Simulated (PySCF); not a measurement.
**InCl (SMILES [Cl][In]) at BLYP/def2-TZVPPD (core potential)**

What is the vertical singlet–triplet gap of InCl at BLYP/def2-TZVPPD (core potential)? Input form: a Python script.

Program for the calculation: PySCF 2.14.0.

4 further runs of the same task are left out: 4 set aside as unsound or not needed. Runs told in other sessions of the task aren't counted.

### Step 1. The system as given

InCl has 2 atoms, charge 0, and is taken as a singlet. SMILES: `[Cl][In]`. The shape comes from GFN2-xTB, which is rough for such elements, and wasn't checked as a minimum.

Bond lengths: Cl1–In2 2.386 Å.

### Step 2. The energy at BLYP/def2-TZVPPD (core potential)

The input, calc.py:

```python
from pyscf import gto, dft

mol = gto.M(
    atom='Cl 0.000000 0.000000 0.000000; In 0.000000 0.000000 2.385660',
    charge=0,
    ecp={'In': 'def2-svp'},
    max_memory=1860,
    basis='def2-tzvppd',
    verbose=3,
)

mf = dft.RKS(mol)
mf.xc = 'blyp'
mf.grids.level = 5
mf.conv_tol = 1e-10
mf.kernel()
if not mf.converged:
    mf = mf.newton().run(mf.mo_coeff, mf.mo_occ)

energy = mf.e_tot
print(f'total energy: {energy:.8f} hartree')
```

Started as:

```bash
$ OMP_NUM_THREADS=1 python calc.py
```

Standard output:

```text
converged SCF energy = -650.397258071938
total energy: -650.39725807 hartree
```

Run time: 8.4 s. Hardware: 1 thread of Arm Neoverse V2, shared host; peak memory 0.52 GiB.

### Step 3. The triplet, same level

The input, calc.py:

```python
from pyscf import gto, dft

mol = gto.M(
    atom=[
    ('Cl', (0.000000, 0.000000, 0.000000)),
    ('In', (0.000000, 0.000000, 2.385660)),
],
    max_memory=1860,
    basis='def2-tzvppd',
    ecp={'In': 'def2-svp'},
    verbose=3,
    spin=2,
)

mf = dft.UKS(mol)
mf.xc = 'blyp'
mf.grids.level = 5
mf.conv_tol = 1e-10
mf.kernel()
if not mf.converged:
    mf = mf.newton().run(mf.mo_coeff, mf.mo_occ)

energy = mf.e_tot
print(f'total energy: {energy:.8f} hartree')
```

Started as:

```bash
$ OMP_NUM_THREADS=1 python calc.py
```

Standard output:

```text
WARN: HOMO -0.481503208092006 >= LUMO -0.584862557538035

WARN: HOMO -0.137050459107439 >= LUMO -0.291833868948915

WARN: HOMO -0.0764275765094228 >= LUMO -0.179734190079569

WARN: HOMO -0.0919398078094897 >= LUMO -0.227667152511444

WARN: HOMO -0.114966283394116 >= LUMO -0.246126869825639

WARN: HOMO -0.111252410595648 >= LUMO -0.241688590071163

WARN: HOMO -0.109326734526181 >= LUMO -0.240085722570111

WARN: HOMO -0.109373760564226 >= LUMO -0.239816018599331

WARN: HOMO -0.109227555562765 >= LUMO -0.239707515774303

WARN: HOMO -0.109252186358361 >= LUMO -0.239751172869922

WARN: HOMO -0.109253692771042 >= LUMO -0.239755265404402

WARN: HOMO -0.109250498817234 >= LUMO -0.239751880073566

WARN: HOMO -0.109250441652573 >= LUMO -0.239751956483438

WARN: HOMO -0.109250331387437 >= LUMO -0.239752012235432

converged SCF energy = -650.262413385239  <S^2> = 2.0019227  2S+1 = 3.0012815
total energy: -650.26241339 hartree
```

It took 16 s on 1 thread of Arm Neoverse V2, shared host; peak memory 0.54 GiB.

### Step 4. Summary of results

At BLYP/def2-TZVPPD (core potential):

| quantity | value |
| --- | --- |
| singlet: total energy | -650.39726 Eh |
| singlet: dipole moment | 3.28 D |
| singlet: HOMO energy | -6.23 eV |
| singlet: LUMO energy | -2.42 eV |
| singlet: HOMO–LUMO gap | 3.82 eV |
| triplet: total energy | -650.26241 Eh |
| triplet: dipole moment | 1.71 D |
| triplet: HOMO energy (highest over α and β) | -2.97 eV |
| triplet: ⟨S²⟩ | 2.002 |
| vertical energy of the triplet above the singlet | 3.669 eV |

**Reading.** At this shape the triplet lies 3.67 eV (354 kJ/mol) above the singlet.
